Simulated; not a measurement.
# Co3Bi2: one candidate of a structure search, part 2 of 2

The task: take a trial cell of Co3Bi2 to zero force and stress.

DFT PBE, scalar-relativistic, plane waves, PAW.

## (5) Summary of results

What follows sums up all 2 parts. Changes of volume or cell count from the first structure of part 1.

```
                              quantity                                                                      value
symmetry at the end (tolerance 0.05 Å)                                                space group Pm-3m (No. 221)
                     conventional cell  a = 4.814 Å, b = 4.814 Å, c = 4.814 Å, α = 90.00°, β = 90.00°, γ = 90.00°
                                volume                                                              22.32 Å³/atom
              energy over the elements                                                              +1.27 eV/atom
                       gap on the mesh                                                               none (metal)
                          total moment                                                               3.28 μB/cell
```

**Reading.** The space group Pm-3m (No. 221) is kept, and the volume per atom grows by 19.4 % from the first guess. The formation energy is positive, so the separate elements lie lower. No finished test with a distortion of lower symmetry is shown, so the end may be a saddle point. The runs treat Bi without spin-orbit coupling. Other magnetic orders were not searched.

Wall-clock times with 5 atoms in the input, where recorded: PBE single point, 26 s; PBE cell relaxation (2 runs), 1.8 to 4.4 min each. They ran on one thread of AMD EPYC 7571. Launch command: `dft run input.yaml --threads 1 --pin off --max-ram 2560MiB --backend cpu --events-out ev --progress --plain --runs-dir out`. This isn't a like-for-like benchmark. The hosts were shared with other jobs. The program was a development build.
